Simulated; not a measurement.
# CH5FO2Si: the cost of one run

All numbers are computed with an electronic-structure code, driven from Python. Level of theory: r2SCAN0/def2-SVPD.

### 1 The system

Bond lengths: C1–Si2 1.786 Å, Si2–O3 1.650 Å, Si2–O4 1.695 Å, Si2–F5 1.598 Å, C1–H6 1.163 Å, C1–H7 1.074 Å, C1–H8 1.127 Å, O3–H9 1.027 Å, O4–H10 0.899 Å. Angles: C1–Si2–O3 113.6°, C1–Si2–O4 113.6°, C1–Si2–F5 108.8°, O3–Si2–O4 109.2°, O3–Si2–F5 108.2°, O4–Si2–F5 102.8°, Si2–C1–H6 111.8°, Si2–C1–H7 114.2°, Si2–C1–H8 113.1°, H6–C1–H7 105.1°, H6–C1–H8 103.1°, H7–C1–H8 108.7°, Si2–O3–H9 113.3°, Si2–O4–H10 114.7°.

The script holds or builds the structure itself.

### 2 Script

ip_ch5fo2si.py

```python
# -*- coding: utf-8 -*-
import dft as az


def energy_of(molecule, charge=0, unpaired=0):
    calc = molecule.calculation().basis(gaussian="def2-SVPD").functional("R2SCAN0")
    if charge:
        calc = calc.charge(charge)
    if unpaired:
        calc = calc.spin("collinear", total=unpaired)
    return calc.run(threads=1).report["free_energy_ev"]

mol = (
    az.Crystal.molecule()
    .atom("C", (-0.9666, 0.4037, -0.8568))
    .atom("Si", (0.277, -0.0264, 0.3504))
    .atom("O", (-0.3472, -0.4996, 1.8024))
    .atom("O", (1.3732, -1.1987, -0.1943))
    .atom("F", (1.2124, 1.2452, 0.6002))
    .atom("H", (-1.6402, 1.2785, -0.4898))
    .atom("H", (-1.6463, -0.3934, -1.0925))
    .atom("H", (-0.5313, 0.8023, -1.8166))
    .atom("H", (0.3722, -0.763, 2.4866))
    .atom("H", (1.98, -0.8996, -0.7867))
)

parent = energy_of(mol, 0, 0)
cation = energy_of(mol, 1, 1)
print(f"E(N)   = {parent:.5f} eV")
print(f"E(N-1) = {cation:.5f} eV  (1 unpaired)")
print(f"vertical ionisation energy {cation - parent:.3f} eV")
```

### 3 What the engine is handed

The package turns the script's settings into the engine's input (first run):

```yaml
crystal:
  periodic: [false, false, false]
  atoms:
    - { symbol: C, position_ang: [-0.9666, 0.4037, -0.8568] }
    - { symbol: Si, position_ang: [0.277, -0.0264, 0.3504] }
    - { symbol: O, position_ang: [-0.3472, -0.4996, 1.8024] }
    - { symbol: O, position_ang: [1.3732, -1.1987, -0.1943] }
    - { symbol: F, position_ang: [1.2124, 1.2452, 0.6002] }
    - { symbol: H, position_ang: [-1.6402, 1.2785, -0.4898] }
    - { symbol: H, position_ang: [-1.6463, -0.3934, -1.0925] }
    - { symbol: H, position_ang: [-0.5313, 0.8023, -1.8166] }
    - { symbol: H, position_ang: [0.3722, -0.763, 2.4866] }
    - { symbol: H, position_ang: [1.98, -0.8996, -0.7867] }
basis:
  gaussian:
    orbitals: def2-SVPD
hamiltonian:
  xc: r2scan0
```

### 4 Running it

On the command line:

```bash
$ python ip_ch5fo2si.py
```

What time and memory should one allow on 1 thread of Arm Neoverse N1, shared host?

About 2.7 min, with a peak of 0.74 GiB.
